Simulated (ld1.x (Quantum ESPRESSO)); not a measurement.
# Pseudopotential generation for Yb: PAW, PBE

Task: generate the file, and judge it by its errors in other configurations, its logarithmic derivatives, its ghosts and its cutoff.

Method: ld1.x (Quantum ESPRESSO) 7.5, PBE, scalar-relativistic.

**1. The atom and the settings**

Typed settings, in words:

| Item | Value |
| --- | --- |
| element | ytterbium (Yb, Z = 70) |
| type | PAW |
| frozen core | [Kr] 4d10 |
| valence charge | 24 |
| reference configuration | 4f14 5s2 5p6 5d0 6s2 6p0 |
| partial waves | 5s (bound): rcut 1.55, rcutus 1.80 bohr; 6s (bound): rcut 1.55, rcutus 1.80 bohr; 5p (bound): rcut 1.95, rcutus 2.05 bohr; 6p (bound, empty): rcut 1.95, rcutus 2.05 bohr; 5d (bound, empty): rcut 3.20, rcutus 3.40 bohr; 5d channel at 3.2 Ry: rcut 3.20, rcutus 3.40 bohr; 4f (bound): rcut 1.05, rcutus 1.25 bohr; 4f channel at 3.8 Ry: rcut 1.05, rcutus 1.25 bohr |
| local potential | all-electron potential smoothed inside 1.50 bohr (lloc = -2) |
| core correction | a·sin(br)/r model core, default radius (core density twice the valence density) |
| augmentation charge | BESSEL, radius 0.90 bohr |

An earlier all-electron run gives the scale for the radii.

All-electron outer shells of the reference configuration (PBE, scalar-relativistic, ld1.x):

```tsv
shell	level (eV)	outermost node (bohr)	outermost maximum (bohr)
4p	-338.25	0.26	0.48
4d	-177.93	0.24	0.49
5s	-54.92	0.58	1.07
5p	-27.42	0.62	1.24
6s	-3.92	1.47	3.28
4f	-3.01	–	0.49
6p	-1.11	1.81	4.66
5d	-0.67	0.70	2.12
```

**2. Generating the potential**

Contents of Yb.in:

```
 &input
   title='Yb', zed=70., rel=1, dft='PBE', iswitch=3,
   config='[Xe] 4f14 5d0 6s2 6p0',
   nld=4, rlderiv=3.70, eminld=-6.0, emaxld=5.0, deld=0.02
 /
 &inputp
   pseudotype=3, lpaw=.true., tm=.true., lloc=-2, rcloc=1.50,
   nlcc=.true.,
   which_augfun='BESSEL', rmatch_augfun=0.90,
   file_pseudopw='Yb.UPF', file_wfcaegen='ae.wfc', file_wfcncgen='nc.wfc', file_beta='beta', file_chi='chi', file_wfcusgen='us.wfc'
 /
8
5S  1  0   2.00   0.00  1.55  1.80  0.0
6S  2  0   2.00   0.00  1.55  1.80  0.0
5P  2  1   6.00   0.00  1.95  2.05  0.0
6P  3  1   0.00   0.00  1.95  2.05  0.0
5D  3  2   0.00   0.00  3.20  3.40  0.0
5D  3  2   0.00   3.20  3.20  3.40  0.0
4F  4  3  14.00   0.00  1.05  1.25  0.0
4F  4  3   0.00   3.80  1.05  1.25  0.0
 &test
   configts(1)='4f14 5s2 5p6 5d0 6s2 6p0'
 /
```

Command:

```
$ ld1.x < Yb.in > Yb.out
```

What the program wrote to Yb.out (without the banner and most projector matrices):

```text
     Program LD1 v.7.5
     --------------------------- All-electron run ----------------------------

     Yb
     scalar relativistic calculation

     atomic number is 70.00
     dft =PBE   lsd =0 sic =0 latt =0  beta=0.20 tr2=1.0E-14
     Exchange-correlation= PBE
                           (   1   4   3   4   0   0   0)
     mesh =1269 r(mesh) =  99.63413 a.u. xmin = -7.00 dx = 0.01250
     1 Ry =  13.60569312 eV, c = 137.03599908

     n l     nl                  e(Ry)          e(Ha)          e(eV)
     1 0     1S 1( 2.00)     -4501.4844     -2250.7422    -61245.8154
     2 0     2S 1( 2.00)      -762.6556      -381.3278    -10376.4579
     2 1     2P 1( 6.00)      -672.0889      -336.0445     -9144.2359
     3 0     3S 1( 2.00)      -171.9014       -85.9507     -2338.8370
     3 1     3P 1( 6.00)      -144.6057       -72.3028     -1967.4603
     4 0     4S 1( 2.00)       -33.8182       -16.9091      -460.1197
     4 1     4P 1( 6.00)       -24.8609       -12.4305      -338.2503
     3 2     3D 1(10.00)      -111.3992       -55.6996     -1515.6638
     5 0     5S 1( 2.00)        -4.0368        -2.0184       -54.9231
     5 1     5P 1( 6.00)        -2.0154        -1.0077       -27.4211
     4 2     4D 1(10.00)       -13.0777        -6.5388      -177.9311
     4 3     4F 1(14.00)        -0.2214        -0.1107        -3.0118
     5 2     5D 1( 0.00)        -0.0489        -0.0245        -0.6658
     6 0     6S 1( 2.00)        -0.2880        -0.1440        -3.9184
     6 1     6P 1( 0.00)        -0.0813        -0.0406        -1.1057

     final scf error:  2.3E-15 reached in  38 iterations

     Etot =  -28119.618122 Ry,  -14059.809061 Ha, -382586.894903 eV

     Ekin =   30648.268580 Ry,   15324.134290 Ha,  416990.937056 eV
     Encl =  -69224.606105 Ry,  -34612.303052 Ha, -941848.747218 eV
     Eh   =   11042.278697 Ry,    5521.139348 Ha,  150237.855324 eV
     Exc  =    -585.559294 Ry,    -292.779647 Ha,   -7966.940066 eV

     normalization and overlap integrals

     s(1S/1S) =  1.000000  <r> =   0.0197  <r2> =    0.0005  r(max) =   0.0123
     s(2S/2S) =  1.000000  <r> =   0.0833  <r2> =    0.0082  r(max) =   0.0708
     s(2P/2P) =  1.000000  <r> =   0.0741  <r2> =    0.0067  r(max) =   0.0572
     s(3S/3S) =  1.000000  <r> =   0.2167  <r2> =    0.0537  r(max) =   0.1997
     s(3P/3P) =  1.000000  <r> =   0.2162  <r2> =    0.0542  r(max) =   0.1972
     s(4S/4S) =  1.000000  <r> =   0.4879  <r2> =    0.2688  r(max) =   0.4557
     s(4P/4P) =  1.000000  <r> =   0.5182  <r2> =    0.3057  r(max) =   0.4790
     s(3D/3D) =  1.000000  <r> =   0.1961  <r2> =    0.0451  r(max) =   0.1595
     s(5S/5S) =  1.000000  <r> =   1.2082  <r2> =    1.6466  r(max) =   1.0661
     s(5P/5P) =  1.000000  <r> =   1.4508  <r2> =    2.4071  r(max) =   1.2386
     s(4D/4D) =  1.000000  <r> =   0.5600  <r2> =    0.3644  r(max) =   0.4912
     s(4F/4F) =  1.000001  <r> =   0.7913  <r2> =    0.8865  r(max) =   0.4851
     s(5D/5D) =  1.000000  <r> =   3.9147  <r2> =   20.6167  r(max) =   2.1202
     s(6S/6S) =  1.000000  <r> =   3.9257  <r2> =   17.6385  r(max) =   3.2838
     s(6P/6P) =  1.000000  <r> =   5.8547  <r2> =   39.8916  r(max) =   4.6600

     ------------------------ End of All-electron run ------------------------

     --------------------- Generating PAW atomic setup --------------------

      Generating local potential from pseudized AE potential:
      Matching radius rcloc =   1.5000
      Enforcing V''(0)=0 (lloc=-2)

      Local pseudo, rcloc= 1.494 Estimated cut-off energy=    14.26 Ry

      Computing core charge for nlcc:

       r > 0.60 : true rho core
       r < 0.60 : rho core = a sin(br)/r    a=  92.35  b=   4.15

      Integrated core pseudo-charge :  19.96
      Wfc-us  5S rcutus= 1.780  Estimated cut-off energy=    16.94 Ry
      Wfc-us  6S rcutus= 1.780  Estimated cut-off energy=    33.06 Ry
      Wfc-us  5P rcutus= 2.068  Estimated cut-off energy=    19.52 Ry
      Wfc-us  6P rcutus= 2.068  Estimated cut-off energy=    34.22 Ry
      Wfc-us  5D rcutus= 3.409  Estimated cut-off energy=     9.70 Ry
      Wfc-us  5D rcutus= 3.409  Estimated cut-off energy=    12.30 Ry
      Wfc-us  4F rcutus= 1.254  Estimated cut-off energy=   101.08 Ry
      Wfc-us  4F rcutus= 1.254  Estimated cut-off energy=    86.37 Ry

     Required augmentation: BESSEL   radius:    0.900000
     Suggested rho cutoff for augmentation: 188.26 Ry

     Estimated PAW energy =-1011.418085 Ryd

     The PAW screened D coefficients
     6.17746     1.99533     0.00000     0.00000     0.00000     0.00000
     0.00000     0.00000
     1.99533     0.60900     0.00000     0.00000     0.00000     0.00000
     0.00000     0.00000
     0.00000     0.00000     0.64245     0.29890     0.00000     0.00000
     0.00000     0.00000
     0.00000     0.00000     0.29890     0.06826     0.00000     0.00000
     0.00000     0.00000
     0.00000     0.00000     0.00000     0.00000    -0.04545     0.06746
     0.00000     0.00000
     0.00000     0.00000     0.00000     0.00000     0.06746     0.44373
     0.00000     0.00000
     0.00000     0.00000     0.00000     0.00000     0.00000     0.00000
    -3.81398    -0.07683
     0.00000     0.00000     0.00000     0.00000     0.00000     0.00000
    -0.07683     0.83278

     The PAW descreened D coefficients (US)
    -4.86980    -1.70379     0.00000     0.00000     0.00000     0.00000
     0.00000     0.00000
    -1.70379    -0.64851     0.00000     0.00000     0.00000     0.00000
     0.00000     0.00000
     0.00000     0.00000     0.15177    -0.80450     0.00000     0.00000
     0.00000     0.00000
     0.00000     0.00000    -0.80450    -0.39860     0.00000     0.00000
     0.00000     0.00000
     0.00000     0.00000     0.00000     0.00000     4.66830     4.98150
     0.00000     0.00000
     0.00000     0.00000     0.00000     0.00000     4.98150     1.67063
     0.00000     0.00000
     0.00000     0.00000     0.00000     0.00000     0.00000     0.00000
     3.28372     4.18280
     0.00000     0.00000     0.00000     0.00000     0.00000     0.00000
     4.18280     3.04595

     ------------------- End of pseudopotential generation -------------------

     [... the all-electron block is printed once more ...]


     Computing logarithmic derivative in   3.69793
     Computing logarithmic derivative in   3.69793
     Computing the partial wave expansion
     R is outside the sphere for l=    0 j= 0.00
     R is outside the sphere for l=    0 j= 0.00
     R is outside the sphere for l=    1 j= 0.00
     R is outside the sphere for l=    1 j= 0.00
     R is outside the sphere for l=    2 j= 0.00
     R is outside the sphere for l=    2 j= 0.00
     R is outside the sphere for l=    3 j= 0.00
     R is outside the sphere for l=    3 j= 0.00

     ---------------------- Testing the pseudopotential ----------------------

     Yb
     scalar relativistic calculation

     atomic number is 70.00   valence charge is 24.00
     dft = SLA  PW   PBX  PBC   lsd =0 sic =0 latt =0  beta=0.20 tr2=1.0E-14
     mesh =1269 r(mesh) =  99.63413 xmin = -7.00 dx = 0.01250

     n l     nl             e AE (Ry)        e PS (Ry)    De AE-PS (Ry)
     4 3     4F   1(14.00)       -0.22136       -0.22170        0.00034
     1 0     5S   1( 2.00)       -4.03678       -4.03710        0.00032
     2 1     5P   1( 6.00)       -2.01541       -2.01568        0.00027
     3 2     5D   1( 0.00)       -0.04894       -0.04905        0.00011
     2 0     6S   1( 2.00)       -0.28800       -0.28810        0.00010
     3 1     6P   1( 0.00)       -0.08127       -0.08134        0.00007

     eps = 9.0E-15  iter = 13

     Etot =  -28119.618122 Ry,  -14059.809061 Ha, -382586.894903 eV
     Etotps = -1011.418100 Ry,    -505.709050 Ha,  -13761.044282 eV

     Ekin =     892.299244 Ry,     446.149622 Ha,   12140.349691 eV
     Encl =   -1797.784548 Ry,    -898.892274 Ha,  -24460.104866 eV
     Ehrt =     479.626011 Ry,     239.813006 Ha,    6525.644325 eV
     Ecxc =    -585.558807 Ry,    -292.779403 Ha,   -7966.933432 eV
     (Ecc =     -69.790640 Ry,     -34.895320 Ha,    -949.550029 eV)

     ---------------------- End of pseudopotential test ----------------------
```

Run time: 3 s. Hardware: 1 thread of Neoverse-V2, shared host. This counts the later configuration tests of the new file too.

Partial waves on a coarse radial grid (AE all-electron, PS pseudo):

| r (bohr) | 5d AE | 5d PS | 4f AE | 4f PS |
| --- | --- | --- | --- | --- |
| 0.170 | 0.0869 | 0.0006 | 0.3999 | 0.0058 |
| 0.340 | -0.1468 | 0.0050 | 1.0147 | 0.0763 |
| 0.510 | -0.1552 | 0.0164 | 1.1460 | 0.2762 |
| 0.680 | -0.0209 | 0.0369 | 1.0299 | 0.5400 |
| 0.850 | 0.1296 | 0.0677 | 0.8613 | 0.7041 |
| 1.020 | 0.2533 | 0.1083 | 0.7051 | 0.6879 |
| 1.190 | 0.3442 | 0.1569 | 0.5753 | 0.5754 |
| 1.360 | 0.4065 | 0.2107 | 0.4708 | 0.4708 |
| 1.530 | 0.4469 | 0.2662 | 0.3875 | 0.3875 |
| 1.700 | 0.4713 | 0.3196 | 0.3211 | 0.3211 |
| 1.870 | 0.4845 | 0.3676 | 0.2679 | 0.2679 |
| 2.040 | 0.4898 | 0.4072 | 0.2252 | 0.2252 |
| 2.210 | 0.4898 | 0.4370 | 0.1907 | 0.1907 |
| 2.380 | 0.4864 | 0.4565 | 0.1626 | 0.1626 |
| 2.550 | 0.4807 | 0.4664 | 0.1395 | 0.1395 |
| 2.720 | 0.4736 | 0.4683 | 0.1204 | 0.1204 |
| 2.890 | 0.4655 | 0.4644 | 0.1046 | 0.1046 |
| 3.060 | 0.4570 | 0.4570 | 0.0914 | 0.0914 |
| 3.230 | 0.4480 | 0.4480 | 0.0802 | 0.0802 |
| 3.400 | 0.4386 | 0.4386 | 0.0707 | 0.0707 |
| 3.570 | 0.4288 | 0.4288 | 0.0626 | 0.0626 |
| 3.740 | 0.4187 | 0.4187 | 0.0555 | 0.0555 |
| 3.910 | 0.4082 | 0.4082 | 0.0494 | 0.0494 |
| 4.080 | 0.3974 | 0.3974 | 0.0441 | 0.0441 |
| 4.250 | 0.3863 | 0.3863 | 0.0394 | 0.0394 |
| 4.420 | 0.3750 | 0.3750 | 0.0352 | 0.0352 |

[end of part 1 of 2]
